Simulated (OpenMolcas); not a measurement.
**One shape, several levels: doublet [Si2H4F2]+**

Aim: a comparison of 5 runs (UHF/cc-pVDZ, UB3LYP/6-31G*, UM06-L/cc-pVDZ, UPBE/cc-pVDZ, UTPSS/cc-pVDZ) of doublet [Si2H4F2]+. 

The calculation is run with OpenMolcas 26.06.

1 further run of the same task is left out (set aside as unsound or not needed).

### Step 1. The molecule

[Si2H4F2]+ has 8 atoms, charge +1, and is taken as a doublet. SMILES of the parent species: `F[SiH](F)[SiH3]`. The shape is that of a PBE0-D4/def2-TZVP optimisation. That shape belongs to the parent species and isn't relaxed for this state.

Bond lengths: F1–Si2 1.593 Å, Si2–F3 1.593 Å, Si2–Si4 2.342 Å, Si2–H5 1.482 Å, Si4–H6 1.486 Å, Si4–H7 1.486 Å, Si4–H8 1.485 Å. Some angles: F1–Si2–F3 107.0°, F1–Si2–Si4 109.5°, F3–Si2–Si4 109.5°, F1–Si2–H5 107.3°, F3–Si2–H5 107.3°, Si4–Si2–H5 115.9°, Si2–Si4–H6 109.0°, Si2–Si4–H7 109.1°, Si2–Si4–H8 110.0°, H6–Si4–H7 109.2°.

### Step 2. The energy at UHF/cc-pVDZ (run 1)

Input file run.inp:

```
&GATEWAY
BasLib = $CurrDir
BasisSet
F.cc-pVDZ....
F1 0.971900 -1.046400 1.729500 angstrom
F3 1.618700 -1.392500 -0.725000 angstrom
End of Basis
BasisSet
Si.cc-pVDZ....
Si2 1.061800 -0.320500 0.314000 angstrom
Si4 -1.075200 0.372800 -0.346900 angstrom
End of Basis
BasisSet
H.cc-pVDZ....
H5 2.081000 0.748800 0.431800 angstrom
H6 -1.595200 1.352300 0.642900 angstrom
H7 -0.983200 1.025300 -1.679300 angstrom
H8 -1.987700 -0.796800 -0.422700 angstrom
End of Basis
&SEWARD
&SCF
UHF
Charge = 1
Spin = 2
Thresholds = 1e-10 1e-07 1e-07 1e-05
PrOrbitals = 0
```

The basis set cc-pVDZ is read from a file made from the Basis Set Exchange's data (not shown).

The run is started by

```console
$ export MOLCAS_MEM=1860
$ pymolcas run.inp > run.log
```

Log:

```text
--- Start Module: gateway ---
[...]
--- Stop Module: gateway /rc=_RC_ALL_IS_WELL_ ---
--- Start Module: seward ---
[...]
      Basis functions           84
--- Stop Module: seward /rc=_RC_ALL_IS_WELL_ ---
[...]
--- Start Module: scf ---
[...]
       Convergence after  25 Iterations
[...]
::    Total SCF energy                               -778.7923345850
[...]
      Total spin, S                                     0.5083664169
[...]
      Total electronic charge=   49.000000
      Total            charge=    1.000000
[...]
      Dipole Moment (debye):
      Origin of the operator (angstrom)=    0.4729   -0.4340    0.1748
                   X= -3.1696E+00               Y=  4.5077E+00               Z= -1.4705E+00           Total=  5.7033E+00
      Center of Charge (angstrom)
[...]
--- Stop Module: scf /rc=_RC_ALL_IS_WELL_ ---
[...]
```

It took 7.8 s on 1 thread of Intel Xeon 6975P-C (Granite Rapids), shared host; peak memory 0.46 GiB.

### Step 3. A single-point energy at UB3LYP/6-31G(d) (spherical functions) (run 2)

Input file job.input:

```
* F2H4Si2 Kohn-Sham DFT
>>> EXPORT MOLCAS_PRINT=2
&GATEWAY
BasLib = $CurrDir
BasisSet
F.6-31Gs....
F1 0.971900 -1.046400 1.729500 angstrom
F3 1.618700 -1.392500 -0.725000 angstrom
End of Basis
BasisSet
Si.6-31Gs....
Si2 1.061800 -0.320500 0.314000 angstrom
Si4 -1.075200 0.372800 -0.346900 angstrom
End of Basis
BasisSet
H.6-31Gs....
H5 2.081000 0.748800 0.431800 angstrom
H6 -1.595200 1.352300 0.642900 angstrom
H7 -0.983200 1.025300 -1.679300 angstrom
H8 -1.987700 -0.796800 -0.422700 angstrom
End of Basis
&SEWARD
GridInput
Grid=UltraFine
End of Grid
&SCF
UHF
Charge = 1
Spin = 2
KSDFT = B3LYP
Thresholds = 1e-10 1e-07 1e-07 1e-05
PrOrbitals = 1
```

The basis set 6-31G* is read from a file made from the Basis Set Exchange's data (not shown).

The run is started by

```console
$ export MOLCAS_MEM=1860
$ pymolcas job.input > job.log
```

Log:

```text
--- Start Module: gateway ---
[...]
--- Stop Module: gateway /rc=_RC_ALL_IS_WELL_ ---
--- Start Module: seward ---
[...]
      Basis functions           72
--- Stop Module: seward /rc=_RC_ALL_IS_WELL_ ---
[...]
--- Start Module: scf ---
[...]
       Convergence after  20 Iterations
[...]
::    Total KS-DFT energy                            -780.7885016587
[...]
      Total spin, S                                     0.5020331584
[...]
      Total electronic charge=   49.000000
      Total            charge=    1.000000
[...]
      Dipole Moment (debye):
      Origin of the operator (angstrom)=    0.4729   -0.4340    0.1748
                   X= -2.3491E+00               Y=  3.7872E+00               Z= -1.1528E+00           Total=  4.6033E+00
      Center of Charge (angstrom)
[...]
--- Stop Module: scf /rc=_RC_ALL_IS_WELL_ ---
[...]
```

Run time: 28 s. Hardware: 1 thread of Intel Xeon 6975P-C (Granite Rapids), shared host; peak memory 0.42 GiB.

Runs 3 to 4 aren't shown in full; the table further down has their settings and results.

### Step 4. A single-point energy at UTPSS/cc-pVDZ (run 5)

Input file run.inp:

```
* F2H4Si2 Kohn-Sham DFT

&GATEWAY
  BASLIB=$CurrDir
  COORD
  8
  angstrom
  F        0.971900      -1.046400       1.729500
  Si       1.061800      -0.320500       0.314000
  F        1.618700      -1.392500      -0.725000
  Si      -1.075200       0.372800      -0.346900
  H        2.081000       0.748800       0.431800
  H       -1.595200       1.352300       0.642900
  H       -0.983200       1.025300      -1.679300
  H       -1.987700      -0.796800      -0.422700
  BASIS=cc-pVDZ
  GROUP=NoSym

&SEWARD
  GRIDINPUT
  Grid=UltraFine
  End of Grid

&SCF
  UHF
  CHARGE=1
  SPIN=2
  KSDFT=2
  1.0 MGGA_X_TPSS
  1.0 MGGA_C_TPSS
  THRESHOLDS=1e-10 1e-07 1e-07 1e-05
  PRORBITALS=1 1
```

The basis set cc-pVDZ is read from a file made from the Basis Set Exchange's data (not shown).

The run is started by

```console
$ export MOLCAS_MEM=1860
$ pymolcas run.inp > run.log
```

Log:

```text
--- Start Module: gateway ---
[...]
--- Stop Module: gateway /rc=_RC_ALL_IS_WELL_ ---
--- Start Module: seward ---
[...]
      Basis functions           84
--- Stop Module: seward /rc=_RC_ALL_IS_WELL_ ---
[...]
--- Start Module: scf ---
[...]
       Convergence after  22 Iterations
[...]
::    Total KS-DFT energy                            -780.8544483830
[...]
      Total spin, S                                     0.5020046067
[...]
      Total electronic charge=   49.000000
      Total            charge=    1.000000
[...]
      Dipole Moment (debye):
      Origin of the operator (angstrom)=    0.4729   -0.4340    0.1748
                   X= -2.2250E+00               Y=  3.6029E+00               Z= -1.0942E+00           Total=  4.3736E+00
      Center of Charge (angstrom)
[...]
--- Stop Module: scf /rc=_RC_ALL_IS_WELL_ ---
[...]
```

Run time: 63 s. Hardware: 1 thread of Intel Xeon 6975P-C (Granite Rapids), shared host; peak memory 0.46 GiB.

### Step 5. The series

| run | level | integration grid | energy (Eh) | HOMO energy (eV) | LUMO energy (eV) | ⟨S²⟩ | wall time |
| --- | --- | --- | --- | --- | --- | --- | --- |
| 1 | UHF/cc-pVDZ | – | -778.792335 | -19.47 | -9.56 | 0.767 | 7.8 s |
| 2 | UB3LYP/6-31G* (spherical functions) | UltraFine | -780.788502 | -15.68 | -13.13 | 0.754 | 28 s |
| 3 | UM06-L/cc-pVDZ | UltraFine | -780.762841 | -14.79 | -13.66 | 0.753 | 63 s |
| 4 | UPBE/cc-pVDZ | UltraFine | -780.289598 | -14.39 | -13.48 | 0.752 | 41 s |
| 5 | UTPSS/cc-pVDZ | UltraFine | -780.854448 | -14.67 | -13.52 | 0.754 | 63 s |

### Step 6. Results

```
                                 quantity          value
                      run 5: total energy  -780.85445 Eh
run 5: HOMO energy (highest over α and β)      -14.67 eV
 run 5: LUMO energy (lowest over α and β)      -13.52 eV
                              run 5: ⟨S²⟩          0.754
```

Totals of different functionals can't be ranked against each other. All runs together took 3.4 min, the longest 63 s.
